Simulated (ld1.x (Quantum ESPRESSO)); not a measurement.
**Pseudopotential generation for samarium: ultrasoft, PBEsol**

Aim: build the potential from the settings below, then test how well it stands in for the atom: other configurations, scattering, ghost states and the plane-wave cutoff that it needs.

The numbers are computed with ld1.x (Quantum ESPRESSO) 7.5 (PBEsol, scalar-relativistic, spin-unpolarised reference atom).

**1. The atom and the settings**

The settings as typed:

```
element                 : samarium (Sm, Z = 62)
type                    : ultrasoft
frozen core             : [Kr] 4d10
valence charge          : 16
reference configuration : 4f6 5s2 5p6 5d0 6s2 6p0
partial waves           : 5s (bound): rcut 2.10, rcutus 2.25 bohr; 6s (bound): rcut 2.10, rcutus 2.25 bohr; 5p (bound): rcut 2.55, rcutus 3.30 bohr; 6p (bound, empty): rcut 2.55, rcutus 3.30 bohr; 5d (bound, empty): rcut 2.70, rcutus 3.60 bohr; 5d channel at 0.45 Ry: rcut 2.70, rcutus 3.60 bohr; 4f (bound): rcut 0.85, rcutus 0.90 bohr; 4f channel at 1.2 Ry: rcut 0.85, rcutus 0.90 bohr
local potential         : all-electron potential smoothed inside 1.90 bohr (lloc = -1)
core correction         : Bessel-smoothed model core, default radius (core density twice the valence density)
augmentation charge     : PSQ, inside the norm-conserving radii
```

The outer shells as boxes (Hund's rule for the drawing; the calculation is spin-unpolarised):

```
[Kr] core
4d [↑↓][↑↓][↑↓][↑↓][↑↓]
4f [↑ ][↑ ][↑ ][↑ ][↑ ][↑ ][  ]
5s [↑↓]
5p [↑↓][↑↓][↑↓]
5d [  ][  ][  ][  ][  ]
6s [↑↓]
6p [  ][  ][  ]
```

**2. Generating the potential**

Sm.in

```
 &input
   title='Sm', zed=62., rel=1, dft='PBESOL', iswitch=3,
   config='[Xe] 4f6 5d0 6s2 6p0',
   nld=4, rlderiv=3.90, eminld=-5.0, emaxld=5.0, deld=0.02
 /
 &inputp
   pseudotype=3, tm=.true., lloc=-1, rcloc=1.90,
   nlcc=.true., new_core_ps=.true.,
   which_augfun='PSQ', rmatch_augfun_nc=.true.,
   file_pseudopw='Sm.UPF', file_wfcaegen='ae.wfc', file_wfcncgen='nc.wfc', file_beta='beta', file_chi='chi', file_wfcusgen='us.wfc'
 /
8
5S  1  0   2.00   0.00  2.10  2.25  0.0
6S  2  0   2.00   0.00  2.10  2.25  0.0
5P  2  1   6.00   0.00  2.55  3.30  0.0
6P  3  1   0.00   0.00  2.55  3.30  0.0
5D  3  2   0.00   0.00  2.70  3.60  0.0
5D  3  2   0.00   0.45  2.70  3.60  0.0
4F  4  3   6.00   0.00  0.85  0.90  0.0
4F  4  3   0.00   1.20  0.85  0.90  0.0
 &test
   configts(1)='4f6 5s2 5p6 5d0 6s2 6p0'
 /
```

Command:

```sh
$ ld1.x < Sm.in > Sm.out
```

Output in Sm.out (without the banner and most projector matrices):

```text
     Program LD1 v.7.5
     --------------------------- All-electron run ----------------------------

     Sm
     scalar relativistic calculation

     atomic number is 62.00
     dft =PBESOL   lsd =0 sic =0 latt =0  beta=0.20 tr2=1.0E-14
     Exchange-correlation= PBESOL
                           (   1   4  10   8   0   0   0)
     mesh =1259 r(mesh) =  99.27220 a.u. xmin = -7.00 dx = 0.01250
     1 Ry =  13.60569312 eV, c = 137.03599908

     n l     nl                  e(Ry)          e(Ha)          e(eV)
     1 0     1S 1( 2.00)     -3429.4609     -1714.7305    -46660.1929
     2 0     2S 1( 2.00)      -560.4290      -280.2145     -7625.0243
     2 1     2P 1( 6.00)      -499.9710      -249.9855     -6802.4517
     3 0     3S 1( 2.00)      -122.7710       -61.3855     -1670.3848
     3 1     3P 1( 6.00)      -103.8747       -51.9373     -1413.2867
     4 0     4S 1( 2.00)       -24.3776       -12.1888      -331.6737
     4 1     4P 1( 6.00)       -18.1675        -9.0837      -247.1809
     3 2     3D 1(10.00)       -78.2849       -39.1424     -1065.1201
     5 0     5S 1( 2.00)        -3.1824        -1.5912       -43.2991
     5 1     5P 1( 6.00)        -1.7085        -0.8543       -23.2454
     4 2     4D 1(10.00)        -9.4584        -4.7292      -128.6883
     4 3     4F 1( 6.00)        -0.1844        -0.0922        -2.5083
     5 2     5D 1( 0.00)        -0.1249        -0.0624        -1.6991
     6 0     6S 1( 2.00)        -0.2646        -0.1323        -3.6004
     6 1     6P 1( 0.00)        -0.0876        -0.0438        -1.1916

     final scf error:  2.8E-15 reached in  29 iterations

     Etot =  -20847.073605 Ry,  -10423.536802 Ha, -283638.885979 eV

     Ekin =   22284.230085 Ry,   11142.115042 Ha,  303192.396016 eV
     Encl =  -50759.764611 Ry,  -25379.882306 Ha, -690621.780299 eV
     Eh   =    8091.569994 Ry,    4045.784997 Ha,  110091.418222 eV
     Exc  =    -463.109072 Ry,    -231.554536 Ha,   -6300.919916 eV

     normalization and overlap integrals

     s(1S/1S) =  1.000000  <r> =   0.0227  <r2> =    0.0007  r(max) =   0.0144
     s(2S/2S) =  1.000000  <r> =   0.0970  <r2> =    0.0111  r(max) =   0.0819
     s(2P/2P) =  1.000000  <r> =   0.0855  <r2> =    0.0089  r(max) =   0.0662
     s(3S/3S) =  1.000000  <r> =   0.2550  <r2> =    0.0743  r(max) =   0.2341
     s(3P/3P) =  1.000000  <r> =   0.2534  <r2> =    0.0744  r(max) =   0.2283
     s(4S/4S) =  1.000000  <r> =   0.5793  <r2> =    0.3787  r(max) =   0.5408
     s(4P/4P) =  1.000000  <r> =   0.6134  <r2> =    0.4280  r(max) =   0.5615
     s(3D/3D) =  1.000000  <r> =   0.2310  <r2> =    0.0628  r(max) =   0.1869
     s(5S/5S) =  1.000000  <r> =   1.4093  <r2> =    2.2363  r(max) =   1.2654
     s(5P/5P) =  1.000000  <r> =   1.6611  <r2> =    3.1422  r(max) =   1.4339
     s(4D/4D) =  1.000000  <r> =   0.6709  <r2> =    0.5225  r(max) =   0.5903
     s(4F/4F) =  1.000000  <r> =   1.0190  <r2> =    1.4706  r(max) =   0.6129
     s(5D/5D) =  1.000000  <r> =   3.3263  <r2> =   13.9297  r(max) =   2.1660
     s(6S/6S) =  1.000000  <r> =   4.2999  <r2> =   20.9977  r(max) =   3.6615
     s(6P/6P) =  1.000000  <r> =   5.9959  <r2> =   41.4113  r(max) =   4.9425

     ------------------------ End of All-electron run ------------------------

     --------------------- Generating US pseudopotential ---------------------

      Generating local potential from pseudized AE potential:
      Matching radius rcloc =   1.9000

      Local pseudo, rcloc= 1.911 Estimated cut-off energy=     6.84 Ry

      Computing core charge for nlcc:

       r > 0.90 : true rho core
      Core charge pseudized with two Bessel functions
      Integrated core pseudo-charge :  25.10
      Wfc-us  5S rcutus= 2.277  Estimated cut-off energy=    10.65 Ry
      Wfc-us  6S rcutus= 2.277  Estimated cut-off energy=    21.44 Ry
      Wfc-us  5P rcutus= 3.313  Estimated cut-off energy=     8.07 Ry
      Wfc-us  6P rcutus= 3.313  Estimated cut-off energy=    15.15 Ry
      Wfc-us  5D rcutus= 3.571  Estimated cut-off energy=     8.97 Ry
      Wfc-us  5D rcutus= 3.571  Estimated cut-off energy=    15.10 Ry
      Wfc-us  4F rcutus= 0.903  Estimated cut-off energy=   190.40 Ry
      Wfc-us  4F rcutus= 0.903  Estimated cut-off energy=   196.31 Ry

     Q pseudized with Bessel functions
     Expected ecutrho=     812.8020 due to l1=  3   l2=  3

     ------------------- End of pseudopotential generation -------------------

     [... the all-electron block is printed once more ...]


     Computing logarithmic derivative in   3.92213
     Computing logarithmic derivative in   3.92213
     Computing the partial wave expansion
     R is outside the sphere for l=    0 j= 0.00
     R is outside the sphere for l=    0 j= 0.00
     R is outside the sphere for l=    1 j= 0.00
     R is outside the sphere for l=    1 j= 0.00
     R is outside the sphere for l=    2 j= 0.00
     R is outside the sphere for l=    2 j= 0.00
     R is outside the sphere for l=    3 j= 0.00
     R is outside the sphere for l=    3 j= 0.00

     ---------------------- Testing the pseudopotential ----------------------

     Sm
     scalar relativistic calculation

     atomic number is 62.00   valence charge is 16.00
     dft =PBESOL   lsd =0 sic =0 latt =0  beta=0.20 tr2=1.0E-14
     mesh =1259 r(mesh) =  99.27220 xmin = -7.00 dx = 0.01250

     n l     nl             e AE (Ry)        e PS (Ry)    De AE-PS (Ry)
     4 3     4F   1( 6.00)       -0.18435       -0.18417       -0.00018
     1 0     5S   1( 2.00)       -3.18243       -3.18231       -0.00012
     2 1     5P   1( 6.00)       -1.70850       -1.70841       -0.00009
     3 2     5D   1( 0.00)       -0.12488       -0.12487       -0.00001
     2 0     6S   1( 2.00)       -0.26463       -0.26462       -0.00001
     3 1     6P   1( 0.00)       -0.08758       -0.08760        0.00002

     eps = 4.8E-15  iter = 11

     Etot =  -20847.073605 Ry,  -10423.536802 Ha, -283638.885979 eV
     Etotps =  -253.901810 Ry,    -126.950905 Ha,   -3454.510110 eV

     Ekin =     112.883656 Ry,      56.441828 Ha,    1535.860379 eV
     Encl =    -373.324975 Ry,    -186.662487 Ha,   -5079.345039 eV
     Ehrt =     153.894206 Ry,      76.947103 Ha,    2093.837347 eV
     Ecxc =    -115.993721 Ry,     -57.996860 Ha,   -1578.174969 eV
     (Ecc =     -84.951618 Ry,     -42.475809 Ha,   -1155.825651 eV)
     Epseu=     -31.360977 Ry,     -15.680488 Ha,    -426.687827 eV

     ---------------------- End of pseudopotential test ----------------------
```

Wall time 4 s (1 thread of Neoverse-V2, shared host). This counts the later configuration tests of the new file too.

Partial waves on a coarse radial grid (AE all-electron, PS pseudo):

```
r (bohr)    6p AE    6p PS    6s AE    6s PS
   0.180   0.0702   0.0316  -0.1029  -0.1905
   0.360  -0.0624   0.1201   0.1013  -0.3515
   0.540  -0.0947   0.2482   0.1196  -0.4603
   0.720  -0.0012   0.3911  -0.0518  -0.5045
   0.900   0.1004   0.5216  -0.1953  -0.4847
   1.080   0.1631   0.6152  -0.2476  -0.4121
   1.260   0.1826   0.6552  -0.2215  -0.3045
   1.440   0.1681   0.6353  -0.1459  -0.1809
   1.620   0.1312   0.5598  -0.0466  -0.0569
   1.800   0.0811   0.4421   0.0588   0.0580
   1.980   0.0247   0.3008   0.1595   0.1602
   2.160  -0.0331   0.1558   0.2495   0.2496
   2.340  -0.0896   0.0233   0.3264   0.3264
   2.520  -0.1430  -0.0864   0.3897   0.3897
   2.700  -0.1923  -0.1703   0.4401   0.4401
   2.880  -0.2371  -0.2315   0.4789   0.4789
   3.060  -0.2774  -0.2768   0.5075   0.5075
   3.240  -0.3131  -0.3131   0.5271   0.5271
   3.420  -0.3443  -0.3443   0.5389   0.5389
   3.600  -0.3712  -0.3712   0.5440   0.5440
   3.780  -0.3939  -0.3939   0.5434   0.5434
   3.960  -0.4126  -0.4126   0.5379   0.5379
   4.140  -0.4276  -0.4276   0.5283   0.5283
   4.320  -0.4390  -0.4390   0.5154   0.5154
   4.500  -0.4470  -0.4470   0.4998   0.4998
   4.680  -0.4521  -0.4521   0.4820   0.4820
```

(Continued in part 2 of 2.)
